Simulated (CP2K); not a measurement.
**One shape, several levels: doublet CH6NPSi+**

Aim: a comparison of 3 runs (AM1, PM6, GFN1-xTB) of doublet CH6NPSi+. 

The calculation is run with CP2K 2026.2.

1 further run of the same task is left out (set aside as unsound or not needed). Runs told in other sessions of the task aren't counted.

## (1) The molecule

CH6NPSi+ has 10 atoms, charge +1, and is taken as a doublet. As SMILES of the parent species, `C1NP[SiH2]1`. The shape is that of a PBE0-D4/def2-TZVP optimisation. That shape belongs to the parent species and isn't relaxed for this state.

Bond lengths: C1–N2 1.466 Å, N2–P3 1.737 Å, C1–Si4 1.900 Å, P3–Si4 2.263 Å, C1–H5 1.093 Å, C1–H6 1.100 Å, N2–H7 1.012 Å, P3–H8 1.446 Å, Si4–H9 1.486 Å, Si4–H10 1.487 Å. Some angles: C1–N2–P3 108.9°, N2–C1–Si4 91.5°, N2–P3–Si4 73.5°, C1–Si4–P3 77.1°, C1–N2–H7 117.5°, P3–N2–H7 118.9°, N2–C1–H5 113.1°, N2–C1–H6 113.5°, Si4–C1–H5 118.6°, Si4–C1–H6 110.6°.

## (2) A single-point energy at AM1 (run 1)

molecule.pdb reads:

```
HETATM    1 C    MOL A   1      -0.519   0.754  -0.280  1.00  0.00           C
HETATM    2 N    MOL A   1       0.389   0.867   0.865  1.00  0.00           N
HETATM    3 P    MOL A   1       0.974  -0.716   1.276  1.00  0.00           P
HETATM    4 Si   MOL A   1       0.382  -0.797  -0.907  1.00  0.00          SI
HETATM    5 H    MOL A   1      -0.526   1.647  -0.911  1.00  0.00           H
HETATM    6 H    MOL A   1      -1.554   0.512   0.004  1.00  0.00           H
HETATM    7 H    MOL A   1       0.126   1.500   1.609  1.00  0.00           H
HETATM    8 H    MOL A   1      -0.253  -1.394   1.632  1.00  0.00           H
HETATM    9 H    MOL A   1       1.493  -0.500  -1.848  1.00  0.00           H
HETATM   10 H    MOL A   1      -0.429  -1.926  -1.436  1.00  0.00           H
END
```

job.inp reads:

```
&GLOBAL
   PROJECT_NAME job
   RUN_TYPE ENERGY
   PRINT_LEVEL MEDIUM
&END GLOBAL

&FORCE_EVAL
   METHOD QUICKSTEP
   &DFT
      CHARGE 1
      MULTIPLICITY 2
      LSD T
      &QS
         METHOD AM1
         EPS_DEFAULT 1.0E-10
         &SE
            &COULOMB
               CUTOFF [angstrom] 50
               RC_RANGE [angstrom] 0
            &END COULOMB
            &EXCHANGE
               CUTOFF [angstrom] 50
               RC_RANGE [angstrom] 0
            &END EXCHANGE
         &END SE
      &END QS
      &POISSON
         PERIODIC NONE
         POISSON_SOLVER ANALYTIC
      &END POISSON
      &SCF
         SCF_GUESS ATOMIC
         EPS_SCF 1.0E-07
         MAX_SCF 50
         &OT
            MINIMIZER DIIS
            PRECONDITIONER FULL_SINGLE_INVERSE
         &END OT
         &OUTER_SCF
            EPS_SCF 1.0E-07
            MAX_SCF 10
         &END OUTER_SCF
      &END SCF
      &PRINT
         &MOMENTS
            PERIODIC F
            REFERENCE COM
            MAX_MOMENT 1
         &END MOMENTS
         &MO_CUBES
            NLUMO 1
            NHOMO -1
            WRITE_CUBE F
         &END MO_CUBES
         &HIRSHFELD OFF
         &END HIRSHFELD
      &END PRINT
   &END DFT
   &SUBSYS
      &CELL
         ABC 15 15.6 15.5
         PERIODIC NONE
      &END CELL
      &TOPOLOGY
         COORD_FILE_NAME molecule.pdb
         COORD_FILE_FORMAT PDB
         CONN_FILE_FORMAT OFF
         &CENTER_COORDINATES
         &END CENTER_COORDINATES
      &END TOPOLOGY
   &END SUBSYS
&END FORCE_EVAL
```

Command:

```sh
$ OMP_NUM_THREADS=1 cp2k.psmp job.inp > job.out
```

The log of the run:

```text
CP2K| version string:                                       CP2K version 2026.2
[...]
 GLOBAL| Method name                                                        CP2K
[...]
 GLOBAL| Run type                                                         ENERGY
[...]
                             - Atoms:                                         10
[...]
                             - Spherical basis functions:                     22
[...]
 Number of electrons:                                                         12
[...]
     1 OT DIIS     0.80E-01    0.0     0.16980639       -18.7385791438 -1.87E+01
[...]
     4 OT DIIS     0.80E-01    0.0     0.00000006       -22.7475250865 -6.58E-12
  *** SCF run converged in     4 steps ***
  Core-core repulsion energy [eV]:                           1452.63768211832416
  Core Hamiltonian energy [eV]:                              -932.31081915184222
  Two-electron integral energy [eV]:                        -2278.63699976581393
  Electronic energy [eV]:                                   -2071.62931903474919
  Total energy [eV]:                                         -618.99163691642502
  Atomic reference energy [eV]:                               628.88470934142936
  Heat of formation [kcal/mol]:                               228.13968793671947
[...]
 SE_DIPOLE| Moment [Debye]          3.66274083      -1.78878106       0.40117333
 SE_DIPOLE| Derivative [a.u.]       0.00000000       0.00000000       0.00000000
 *** WARNING in qs_scf_post_se.F:140 :: Printing of MO cube files not ***
 *** implemented for Semi-Empirical method.                           ***
 ENERGY| Total FORCE_EVAL ( QS ) energy [hartree]            -22.747525086537834
[...]
```

Wall time 2 s (1 thread of Intel Xeon 6975P-C (Granite Rapids), shared host); peak memory 0.2 GiB.

## (3) The energy at PM6 (run 2)

calc.inp reads:

```
&GLOBAL
   PROJECT calc
   RUN_TYPE ENERGY
   PRINT_LEVEL MEDIUM
&END

&FORCE_EVAL
   METHOD QS
   &DFT
      CHARGE 1
      MULTIPLICITY 2
      UKS T
      ! Quickstep
      &QS
         METHOD PM6
         EPS_DEFAULT 1.0E-10
         &SE
            &COULOMB
               CUTOFF [angstrom] 50
               RC_RANGE [angstrom] 0
            &END
            &EXCHANGE
               CUTOFF [angstrom] 50
               RC_RANGE [angstrom] 0
            &END
         &END
      &END
      ! cluster boundary conditions
      &POISSON
         PERIODIC NONE
         POISSON_SOLVER ANALYTIC
      &END
      &SCF
         SCF_GUESS ATOMIC
         EPS_SCF 1.0E-06
         MAX_SCF 100
         &DIAGONALIZATION
            ALGORITHM STANDARD
         &END
         &MIXING
            METHOD DIRECT_P_MIXING
            ALPHA 0.4
         &END
      &END
      ! extra output
      &PRINT
         &MOMENTS
            PERIODIC F
            REFERENCE COM
            MAX_MOMENT 1
         &END
         &MO ON
            ENERGIES T
            OCCUPATION_NUMBERS T
            NDIGITS 6
            &EACH
               QS_SCF 0
            &END
            ADD_LAST NUMERIC
         &END
         &HIRSHFELD OFF
         &END
      &END
   &END
   &SUBSYS
      &CELL
         ABC 13 13.6 13.5
         PERIODIC NONE
      &END
      &COORD
         C     -0.518900     0.753700    -0.280300
         N      0.388700     0.867200     0.865200
         P      0.973900    -0.716000     1.275900
         Si     0.382300    -0.797300    -0.907400
         H     -0.525900     1.647300    -0.910700
         H     -1.554200     0.512400     0.003600
         H      0.126500     1.500500     1.609100
         H     -0.253100    -1.393600     1.631500
         H      1.493100    -0.499900    -1.848100
         H     -0.429200    -1.925500    -1.435800
      &END
      &TOPOLOGY
         &CENTER_COORDINATES
         &END
      &END
   &END
&END
```

Command:

```sh
$ OMP_NUM_THREADS=1 cp2k.psmp calc.inp > calc.out
```

The log of the run:

```text
CP2K| version string:                                       CP2K version 2026.2
[...]
 GLOBAL| Method name                                                        CP2K
[...]
 GLOBAL| Run type                                                         ENERGY
[...]
                             - Atoms:                                         10
[...]
                             - Spherical basis functions:                     32
[...]
 Number of electrons:                                                         12
[...]
     1 P_Mix/Diag. 0.40E+00    0.0     0.38720415       -16.3514638937 -1.64E+01
[...]
    30 DIIS/Diag.  0.15E-06    0.0     0.00000069       -21.8489083499  2.25E-12
  *** SCF run converged in    30 steps ***
  Core-core repulsion energy [eV]:                           1392.31870741748139
  Core Hamiltonian energy [eV]:                              -917.80103152331424
  Two-electron integral energy [eV]:                        -2138.11341570195555
  Electronic energy [eV]:                                   -1986.85773937429167
  Total energy [eV]:                                         -594.53903195681062
  Atomic reference energy [eV]:                               599.57500584142940
  Heat of formation [kcal/mol]:                               116.13232584758872
[...]
 SE_DIPOLE| Moment [Debye]          3.03623532      -1.71871921      -0.26543042
 SE_DIPOLE| Derivative [a.u.]       0.00000000       0.00000000       0.00000000
 ENERGY| Total FORCE_EVAL ( QS ) energy [hartree]            -21.848908349935414
[...]
```

Wall time 0.93 s (1 thread of Intel Xeon 6975P-C (Granite Rapids), shared host); peak memory 0.2 GiB.

## (4) The energy at GFN1-xTB (run 3)

molecule.xyz reads:

```xyz
10

C     -0.518900     0.753700    -0.280300
N      0.388700     0.867200     0.865200
P      0.973900    -0.716000     1.275900
Si     0.382300    -0.797300    -0.907400
H     -0.525900     1.647300    -0.910700
H     -1.554200     0.512400     0.003600
H      0.126500     1.500500     1.609100
H     -0.253100    -1.393600     1.631500
H      1.493100    -0.499900    -1.848100
H     -0.429200    -1.925500    -1.435800
```

gas.inp reads:

```
&GLOBAL
  PROJECT_NAME gas
  RUN_TYPE ENERGY
  PRINT_LEVEL MEDIUM
&END GLOBAL

&FORCE_EVAL
  METHOD Quickstep
  &DFT
    CHARGE 1
    MULTIPLICITY 2
    LSD T
    ! Quickstep
    &QS
      METHOD XTB
      EPS_DEFAULT 1.0E-10
      &XTB
        GFN_TYPE 1
        CHECK_ATOMIC_CHARGES F
      &END XTB
    &END QS
    ! cluster boundary conditions
    &POISSON
      PERIODIC NONE
      POISSON_SOLVER ANALYTIC
    &END POISSON
    ! SCF settings
    &SCF
      SCF_GUESS ATOMIC
      EPS_SCF 1.0E-07
      MAX_SCF 40
      &OT ON
        MINIMIZER CG
        PRECONDITIONER FULL_ALL
      &END OT
      &OUTER_SCF
        EPS_SCF 1.0E-07
        MAX_SCF 10
      &END OUTER_SCF
    &END SCF
    ! extra output
    &PRINT
      &MOMENTS
        PERIODIC F
        REFERENCE COM
        MAX_MOMENT 1
      &END MOMENTS
      &MO_CUBES
        NLUMO 3
        NHOMO -1
        WRITE_CUBE F
      &END MO_CUBES
      &HIRSHFELD OFF
      &END HIRSHFELD
    &END PRINT
  &END DFT
  ! atoms, cell and kinds
  &SUBSYS
    ! vacuum box
    &CELL
      ABC [angstrom] 11 11.6 11.5
      PERIODIC NONE
    &END CELL
    &TOPOLOGY
      COORD_FILE_NAME molecule.xyz
      COORD_FILE_FORMAT XYZ
      &CENTER_COORDINATES
      &END CENTER_COORDINATES
    &END TOPOLOGY
  &END SUBSYS
&END FORCE_EVAL
```

Command:

```sh
$ OMP_NUM_THREADS=1 cp2k.psmp -i gas.inp > gas.out 2>&1
```

The log of the run:

```text
CP2K| version string:                                       CP2K version 2026.2
[...]
 GLOBAL| Method name                                                        CP2K
[...]
 GLOBAL| Run type                                                         ENERGY
[...]
                             - Atoms:                                         10
[...]
                             - Spherical basis functions:                     38
[...]
 Number of electrons:                                                         12
[...]
     1 OT CG       0.15E+00    0.0     0.08268002       -12.3482362430 -1.23E+01
[...]
     9 OT CG       0.11E+00    0.0     0.00000006       -12.5060398527 -9.09E-13
  *** SCF run converged in     9 steps ***
[...]
 TB_DIPOLE| Moment [Debye]         -1.65949828      -0.30877288      -1.22248046
 TB_DIPOLE| Derivative [a.u.]       0.00000000       0.00000000       0.00000000
[...]
 ENERGY| Total FORCE_EVAL ( QS ) energy [hartree]            -12.506039852713961
[...]
```

It took 1.7 s on 1 thread of Intel Xeon 6975P-C (Granite Rapids), shared host; peak memory 0.21 GiB.

## (5) All runs side by side

```csv
run,level,SCF convergence threshold,iteration cap,energy (Eh),heat of formation (kcal/mol),wall time
1,AM1,1e-07,50,-22.747525,228.1,2 s
2,PM6,1e-06,100,-21.848908,116.1,0.93 s
3,GFN1-xTB,1e-07,40,-12.506040,–,1.7 s
```

## (6) Outcome

```
                                 quantity         value
                      run 3: total energy  -12.50604 Eh
run 3: HOMO energy (highest over α and β)     -16.69 eV
                 run 3: dispersion energy  -9.91 kJ/mol
```

Force-field and semi-empirical energies have zeros of their own, so their totals don't compare. All runs together took 4.6 s, the longest 2 s.
